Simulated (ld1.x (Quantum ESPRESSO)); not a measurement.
**Cerium: generating and testing a PAW potential**

Do these settings give a usable potential? It is generated, then checked for transferability, scattering, ghosts and hardness.

Method: ld1.x (Quantum ESPRESSO) 7.5, PBEsol, scalar-relativistic.

## (1) The atom and the settings

Typed settings, in words:

| Property | Result |
| --- | --- |
| element | cerium (Ce, Z = 58) |
| type | PAW |
| frozen core | [Kr] 4d10 |
| valence charge | 12 |
| reference configuration | 4f1 5s2 5p6 5d1 6s2 6p0 |
| partial waves | 5s (bound): rcut 2.70, rcutus 3.05 bohr; 6s (bound): rcut 2.70, rcutus 3.05 bohr; 5p (bound): rcut 2.75, rcutus 3.55 bohr; 6p (bound, empty): rcut 2.75, rcutus 3.55 bohr; 5d (bound): rcut 2.45, rcutus 2.90 bohr; 5d channel at 0.15 Ry: rcut 2.45, rcutus 2.90 bohr; 4f (bound): rcut 0.85, rcutus 1.10 bohr; 4f channel at 1.75 Ry: rcut 0.85, rcutus 1.10 bohr |
| local potential | all-electron potential smoothed inside 1.80 bohr (lloc = -2) |
| core correction | not asked for |
| augmentation charge | BESSEL, radius 0.90 bohr |

The nodes and maxima of the atom's own shells, from an earlier all-electron run, set the scale for the radii.

All-electron outer shells of the reference configuration (PBEsol, scalar-relativistic, ld1.x):

| shell | level (eV) | outermost node (bohr) | outermost maximum (bohr) |
| --- | --- | --- | --- |
| 4p | -210.81 | 0.33 | 0.62 |
| 4d | -110.40 | 0.31 | 0.66 |
| 5s | -40.61 | 0.75 | 1.37 |
| 5p | -23.22 | 0.81 | 1.55 |
| 4f | -5.42 | – | 0.71 |
| 6s | -3.77 | 1.82 | 3.72 |
| 5d | -3.07 | 0.92 | 2.18 |
| 6p | -1.33 | 2.15 | 4.84 |

## (2) Generation

Ce.in reads:

```
 &input
   title='Ce', zed=58., rel=1, dft='PBESOL', iswitch=3,
   config='[Xe] 4f1 5d1 6s2 6p0',
   nld=4, rlderiv=3.85, eminld=-5.0, emaxld=5.0, deld=0.02
 /
 &inputp
   pseudotype=3, lpaw=.true., tm=.true., lloc=-2, rcloc=1.80,
   nlcc=.false.,
   which_augfun='BESSEL', rmatch_augfun=0.90,
   file_pseudopw='Ce.UPF', file_wfcaegen='ae.wfc', file_wfcncgen='nc.wfc', file_beta='beta', file_chi='chi', file_wfcusgen='us.wfc'
 /
8
5S  1  0   2.00   0.00  2.70  3.05  0.0
6S  2  0   2.00   0.00  2.70  3.05  0.0
5P  2  1   6.00   0.00  2.75  3.55  0.0
6P  3  1   0.00   0.00  2.75  3.55  0.0
5D  3  2   1.00   0.00  2.45  2.90  0.0
5D  3  2   0.00   0.15  2.45  2.90  0.0
4F  4  3   1.00   0.00  0.85  1.10  0.0
4F  4  3   0.00   1.75  0.85  1.10  0.0
 &test
   configts(1)='4f1 5s2 5p6 5d1 6s2 6p0'
 /
```

On the command line:

```console
$ ld1.x < Ce.in > Ce.out
```

Output in Ce.out (without the banner and most projector matrices):

```text
     Program LD1 v.7.5
     --------------------------- All-electron run ----------------------------

     Ce
     scalar relativistic calculation

     atomic number is 58.00
     dft =PBESOL   lsd =0 sic =0 latt =0  beta=0.20 tr2=1.0E-14
     Exchange-correlation= PBESOL
                           (   1   4  10   8   0   0   0)
     mesh =1255 r(mesh) = 100.94310 a.u. xmin = -7.00 dx = 0.01250
     1 Ry =  13.60569312 eV, c = 137.03599908

     n l     nl                  e(Ry)          e(Ha)          e(eV)
     1 0     1S 1( 2.00)     -2958.5321     -1479.2660    -40252.8793
     2 0     2S 1( 2.00)      -473.7268      -236.8634     -6445.3818
     2 1     2P 1( 6.00)      -424.3235      -212.1617     -5773.2149
     3 0     3S 1( 2.00)      -101.9939       -50.9970     -1387.6982
     3 1     3P 1( 6.00)       -86.2843       -43.1422     -1173.9581
     4 0     4S 1( 2.00)       -20.6234       -10.3117      -280.5954
     4 1     4P 1( 6.00)       -15.4944        -7.7472      -210.8116
     3 2     3D 1(10.00)       -63.9573       -31.9787      -870.1839
     5 0     5S 1( 2.00)        -2.9850        -1.4925       -40.6124
     5 1     5P 1( 6.00)        -1.7070        -0.8535       -23.2247
     4 2     4D 1(10.00)        -8.1141        -4.0570      -110.3976
     4 3     4F 1( 1.00)        -0.3986        -0.1993        -5.4230
     5 2     5D 1( 1.00)        -0.2259        -0.1129        -3.0729
     6 0     6S 1( 2.00)        -0.2771        -0.1385        -3.7700
     6 1     6P 1( 0.00)        -0.0981        -0.0490        -1.3343

     final scf error:  4.6E-15 reached in  33 iterations

     Etot =  -17714.199227 Ry,   -8857.099613 Ha, -241013.958599 eV

     Ekin =   18774.876863 Ry,    9387.438431 Ha,  255445.213020 eV
     Encl =  -42917.060085 Ry,  -21458.530043 Ha, -583916.349258 eV
     Eh   =    6839.617506 Ry,    3419.808753 Ha,   93057.736867 eV
     Exc  =    -411.633511 Ry,    -205.816755 Ha,   -5600.559228 eV

     normalization and overlap integrals

     s(1S/1S) =  1.000000  <r> =   0.0246  <r2> =    0.0008  r(max) =   0.0158
     s(2S/2S) =  1.000000  <r> =   0.1052  <r2> =    0.0131  r(max) =   0.0887
     s(2P/2P) =  1.000000  <r> =   0.0924  <r2> =    0.0104  r(max) =   0.0717
     s(3S/3S) =  1.000000  <r> =   0.2788  <r2> =    0.0888  r(max) =   0.2534
     s(3P/3P) =  1.000000  <r> =   0.2768  <r2> =    0.0888  r(max) =   0.2502
     s(4S/4S) =  1.000000  <r> =   0.6375  <r2> =    0.4584  r(max) =   0.5928
     s(4P/4P) =  1.000000  <r> =   0.6750  <r2> =    0.5180  r(max) =   0.6154
     s(3D/3D) =  1.000000  <r> =   0.2537  <r2> =    0.0758  r(max) =   0.2049
     s(5S/5S) =  1.000000  <r> =   1.5165  <r2> =    2.5839  r(max) =   1.3697
     s(5P/5P) =  1.000000  <r> =   1.7596  <r2> =    3.5105  r(max) =   1.5520
     s(4D/4D) =  1.000000  <r> =   0.7445  <r2> =    0.6428  r(max) =   0.6551
     s(4F/4F) =  1.000000  <r> =   1.1046  <r2> =    1.6254  r(max) =   0.7061
     s(5D/5D) =  1.000000  <r> =   2.9501  <r2> =   10.5232  r(max) =   2.1751
     s(6S/6S) =  1.000000  <r> =   4.3238  <r2> =   21.1457  r(max) =   3.7231
     s(6P/6P) =  1.000000  <r> =   5.8520  <r2> =   39.2808  r(max) =   4.8407

     ------------------------ End of All-electron run ------------------------

     --------------------- Generating PAW atomic setup --------------------

      Generating local potential from pseudized AE potential:
      Matching radius rcloc =   1.8000
      Enforcing V''(0)=0 (lloc=-2)

      Local pseudo, rcloc= 1.803 Estimated cut-off energy=     9.63 Ry

      Computing core charge for PAW:

       r > 1.09 : true rho core
       r < 1.09 : rho core = a sin(br)/r    a=  16.33  b=   2.48

      Integrated core pseudo-charge :   9.14
      Wfc-us  5S rcutus= 3.048  Estimated cut-off energy=     6.30 Ry
      Wfc-us  6S rcutus= 3.048  Estimated cut-off energy=    12.83 Ry
      Wfc-us  5P rcutus= 3.542  Estimated cut-off energy=     7.12 Ry
      Wfc-us  6P rcutus= 3.542  Estimated cut-off energy=    13.35 Ry
      Wfc-us  5D rcutus= 2.900  Estimated cut-off energy=    13.57 Ry
      Wfc-us  5D rcutus= 2.900  Estimated cut-off energy=    15.01 Ry
      Wfc-us  4F rcutus= 1.094  Estimated cut-off energy=   130.10 Ry
      Wfc-us  4F rcutus= 1.094  Estimated cut-off energy=   143.69 Ry

     Required augmentation: BESSEL   radius:    0.900000
     Suggested rho cutoff for augmentation: 188.05 Ry

     Estimated PAW energy = -474.839004 Ryd

     The PAW screened D coefficients
     1.16027     3.11906     0.00000     0.00000     0.00000     0.00000
     0.00000     0.00000
     3.11906     2.96295     0.00000     0.00000     0.00000     0.00000
     0.00000     0.00000
     0.00000     0.00000    -0.88262     0.95542     0.00000     0.00000
     0.00000     0.00000
     0.00000     0.00000     0.95542     1.24158     0.00000     0.00000
     0.00000     0.00000
     0.00000     0.00000     0.00000     0.00000     0.13949     0.10851
     0.00000     0.00000
     0.00000     0.00000     0.00000     0.00000     0.10851     0.08651
     0.00000     0.00000
     0.00000     0.00000     0.00000     0.00000     0.00000     0.00000
    -7.51481    -4.55605
     0.00000     0.00000     0.00000     0.00000     0.00000     0.00000
    -4.55605    -2.82562

     The PAW descreened D coefficients (US)
     4.98551    -2.50802     0.00000     0.00000     0.00000     0.00000
     0.00000     0.00000
    -2.50802    -3.86166     0.00000     0.00000     0.00000     0.00000
     0.00000     0.00000
     0.00000     0.00000     9.43031    -3.19660     0.00000     0.00000
     0.00000     0.00000
     0.00000     0.00000    -3.19660    -6.79350     0.00000     0.00000
     0.00000     0.00000
     0.00000     0.00000     0.00000     0.00000     0.80833     0.67930
     0.00000     0.00000
     0.00000     0.00000     0.00000     0.00000     0.67930     0.56250
     0.00000     0.00000
     0.00000     0.00000     0.00000     0.00000     0.00000     0.00000
    -1.51284    -0.60098
     0.00000     0.00000     0.00000     0.00000     0.00000     0.00000
    -0.60098     0.11714

     ------------------- End of pseudopotential generation -------------------

     [... the all-electron block is printed once more ...]


     Computing logarithmic derivative in   3.84136
     Computing logarithmic derivative in   3.84136
     Computing the partial wave expansion
     R is outside the sphere for l=    0 j= 0.00
     R is outside the sphere for l=    0 j= 0.00
     R is outside the sphere for l=    1 j= 0.00
     R is outside the sphere for l=    1 j= 0.00
     R is outside the sphere for l=    2 j= 0.00
     R is outside the sphere for l=    2 j= 0.00
     R is outside the sphere for l=    3 j= 0.00
     R is outside the sphere for l=    3 j= 0.00

     ---------------------- Testing the pseudopotential ----------------------

     Ce
     scalar relativistic calculation

     atomic number is 58.00   valence charge is 12.00
     dft = SLA  PW   PSX  PSC   lsd =0 sic =0 latt =0  beta=0.20 tr2=1.0E-14
     mesh =1255 r(mesh) = 100.94310 xmin = -7.00 dx = 0.01250

     n l     nl             e AE (Ry)        e PS (Ry)    De AE-PS (Ry)
     4 3     4F   1( 1.00)       -0.39859       -0.39857       -0.00001
     1 0     5S   1( 2.00)       -2.98496       -2.98495       -0.00001
     2 1     5P   1( 6.00)       -1.70699       -1.70698       -0.00001
     3 2     5D   1( 1.00)       -0.22586       -0.22585       -0.00001
     2 0     6S   1( 2.00)       -0.27709       -0.27709       -0.00000
     3 1     6P   1( 0.00)       -0.09807       -0.09807       -0.00000

     eps = 3.1E-15  iter = 13

     Etot =  -17714.199227 Ry,   -8857.099613 Ha, -241013.958599 eV
     Etotps =  -474.839004 Ry,    -237.419502 Ha,   -6460.513766 eV

     Ekin =     139.090634 Ry,      69.545317 Ha,    1892.424486 eV
     Encl =    -265.290621 Ry,    -132.645310 Ha,   -3609.462775 eV
     Ehrt =      62.994513 Ry,      31.497256 Ha,     857.084011 eV
     Ecxc =    -411.633530 Ry,    -205.816765 Ha,   -5600.559488 eV

     ---------------------- End of pseudopotential test ----------------------
```

Run time: 1.6 s. Hardware: 1 thread, shared host. This counts the later configuration tests of the new file too.

Partial waves on a coarse radial grid (AE all-electron, PS pseudo):

| r (bohr) | 6s AE | 6s PS |
| --- | --- | --- |
| 0.178 | 0.0999 | 0.2579 |
| 0.355 | -0.0610 | 0.4868 |
| 0.533 | -0.1585 | 0.6653 |
| 0.710 | -0.0233 | 0.7751 |
| 0.888 | 0.1450 | 0.8098 |
| 1.065 | 0.2432 | 0.7713 |
| 1.243 | 0.2592 | 0.6700 |
| 1.420 | 0.2125 | 0.5242 |
| 1.598 | 0.1271 | 0.3522 |
| 1.775 | 0.0247 | 0.1759 |
| 1.953 | -0.0813 | 0.0096 |
| 2.130 | -0.1805 | -0.1336 |
| 2.308 | -0.2693 | -0.2503 |
| 2.485 | -0.3445 | -0.3394 |
| 2.662 | -0.4063 | -0.4060 |
| 2.840 | -0.4555 | -0.4557 |
| 3.018 | -0.4930 | -0.4930 |
| 3.195 | -0.5199 | -0.5199 |
| 3.373 | -0.5378 | -0.5378 |
| 3.550 | -0.5478 | -0.5478 |
| 3.728 | -0.5510 | -0.5510 |
| 3.905 | -0.5484 | -0.5484 |
| 4.083 | -0.5410 | -0.5410 |
| 4.260 | -0.5297 | -0.5297 |
| 4.438 | -0.5151 | -0.5151 |
| 4.615 | -0.4980 | -0.4980 |

## (3) Transferability test

Ce.test.in reads:

```
 &input
   title='Ce', zed=58., rel=1, dft='PBESOL', iswitch=2,
   config='[Xe] 4f1 5d1 6s2 6p0'
 /
 &test
   file_pseudo='Ce.UPF', nconf=8,
   configts(1)='4f1 5s2 5p6 5d1 6s2 6p0',
   configts(2)='4f1 5s2 5p6 5d1 6s1 6p0',
   configts(3)='4f1 5s2 5p6 5d1 6s0 6p0',
   configts(4)='4f1 5s2 5p6 5d0 6s0 6p0',
   configts(5)='4f1 5s2 5p6 5d0 6s2 6p1',
   configts(6)='4f0 5s2 5p6 5d1 6s2 6p0',
   configts(7)='4f2 5s2 5p6 5d1 6s0 6p0',
   configts(8)='4f1 5s2 5p6 5d1 6s1 6p1'
 /
```

On the command line:

```console
$ ld1.x < Ce.test.in > Ce.test.out
```

Ce.test.out, the pseudopotential blocks:

```text
     ---------------------- Testing the pseudopotential ----------------------

     Ce
     scalar relativistic calculation

     atomic number is 58.00   valence charge is 12.00
     dft =SLA  PW   PSX  PSC   lsd =0 sic =0 latt =0  beta=0.20 tr2=1.0E-14
     mesh =1255 r(mesh) = 100.94310 xmin = -7.00 dx = 0.01250

     n l     nl             e AE (Ry)        e PS (Ry)    De AE-PS (Ry)
     4 3     4F   1( 1.00)       -0.39859       -0.39857       -0.00001
     1 0     5S   1( 2.00)       -2.98496       -2.98495       -0.00001
     2 1     5P   1( 6.00)       -1.70699       -1.70698       -0.00001
     3 2     5D   1( 1.00)       -0.22586       -0.22585       -0.00001
     2 0     6S   1( 2.00)       -0.27709       -0.27709       -0.00000
     3 1     6P   1( 0.00)       -0.09807       -0.09807       -0.00000

     eps = 8.4E-16  iter = 15

     Etot =  -17714.199227 Ry,   -8857.099613 Ha, -241013.958600 eV
     Etotps =  -474.839005 Ry,    -237.419502 Ha,   -6460.513784 eV

     Ekin =     139.090632 Ry,      69.545316 Ha,    1892.424459 eV
     Encl =    -265.290620 Ry,    -132.645310 Ha,   -3609.462770 eV
     Ehrt =      62.994513 Ry,      31.497257 Ha,     857.084016 eV
     Ecxc =    -411.633530 Ry,    -205.816765 Ha,   -5600.559488 eV

     ---------------------- End of pseudopotential test ----------------------
```

7 tests gave no usable energy difference (4f1 5s2 5p6 5d1 6s1 6p0; 4f1 5s2 5p6 5d1 6s0 6p0; 4f1 5s2 5p6 5d0 6s0 6p0; 4f1 5s2 5p6 5d0 6s2 6p1; others); the test run stopped with "negative rho".

## (4) Scattering by logarithmic derivatives

Taken from the files of the generation run. The phase is arctan(r·u′/u) with u = r·R, unwrapped, with energies in Ry. A pole is an energy at which the radial function vanishes at the test radius. The pseudo phase is shifted by a multiple of π to meet the all-electron one at the reference energy. Levels narrower than the energy grid can be missing from the poles. Left out: p, where the overlap operator is not positive , so their phases aren't trusted. The last column is the largest difference on the grid between −1 and +1 Ry.

| channel | radius (bohr) | reference (Ry) | poles AE | poles PS | window around the reference with phases within 0.05 rad (Ry) | largest difference near zero (rad) |
| --- | --- | --- | --- | --- | --- | --- |
| s | 3.84 | -0.28 | -2.98, 0.87 | -2.98, 0.89, 3.76 | below 2.2 | 0.004 |
| d | 3.84 | -0.23 | 0.06, 3.12 | 0.06, 3.00 | below 3.9 | 0.002 |
| f | 3.84 | -0.40 | -0.38, 1.92 | -0.38, 1.92 | the whole range | 0.000 |

Phases (rad) along the scan:

| E (Ry) | s AE | s PS | d AE | d PS |
| --- | --- | --- | --- | --- |
| -5.00 | 1.446 | 1.446 | 1.453 | 1.453 |
| -4.48 | 1.438 | 1.438 | 1.446 | 1.446 |
| -3.96 | 1.427 | 1.427 | 1.437 | 1.437 |
| -3.44 | 1.412 | 1.412 | 1.427 | 1.427 |
| -2.92 | -1.708 | -1.708 | 1.414 | 1.414 |
| -2.40 | -1.760 | -1.760 | 1.396 | 1.396 |
| -1.88 | -1.797 | -1.797 | 1.370 | 1.370 |
| -1.36 | -1.863 | -1.862 | 1.326 | 1.326 |
| -0.84 | -2.027 | -2.027 | 1.220 | 1.220 |
| -0.32 | -3.033 | -3.033 | -0.067 | -0.067 |
| 0.20 | -4.457 | -4.455 | -1.656 | -1.656 |
| 0.72 | -4.679 | -4.676 | -1.886 | -1.887 |
| 1.24 | -4.778 | -4.772 | -2.633 | -2.648 |
| 1.76 | -4.871 | -4.856 | -4.294 | -4.308 |
| 2.28 | -5.044 | -4.991 | -4.574 | -4.584 |
| 2.80 | -5.978 | -5.494 | -4.673 | -4.685 |
| 3.32 | -7.468 | -7.349 | -4.734 | -4.754 |
| 3.84 | -7.694 | -8.171 | -4.790 | -4.838 |
| 4.36 | -7.776 | -10.813 | -4.867 | -5.065 |
| 4.88 | -7.823 | -10.902 | -5.057 | -7.226 |

## (5) Cutoff and ghost test in a Bessel basis

A separate test, outside the generator: the pseudo-atom's Hamiltonian at the reference potential is diagonalised in spherical Bessel functions j_l(qr) that vanish at 20 bohr, with q² up to the cutoff.

No cutoffs are read. The overlap operator is not positive in p (lowest eigenvalue -0.330), so the test is not defined there. The ghost test is not conclusive.

## (6) Outcome

```
                                                quantity                        value
                                                 cutoffs               not determined
                                            bound ghosts               not determined
                                     configuration tests  no usable energy difference
largest phase difference near zero energy, channels read                    0.004 rad
         lowest eigenvalue of the overlap (Bessel basis)                   -0.330 (p)
```

**Reading.** The overlap operator is not positive definite in p, so a plane-wave run would break down once the basis is large enough. The test run broke off, so later configurations gave nothing; no test gave an energy difference. No cutoffs are read. Ghosts could not be judged. Near zero energy the phases of the channels with partial waves that could be evaluated agree within 0.004 rad.
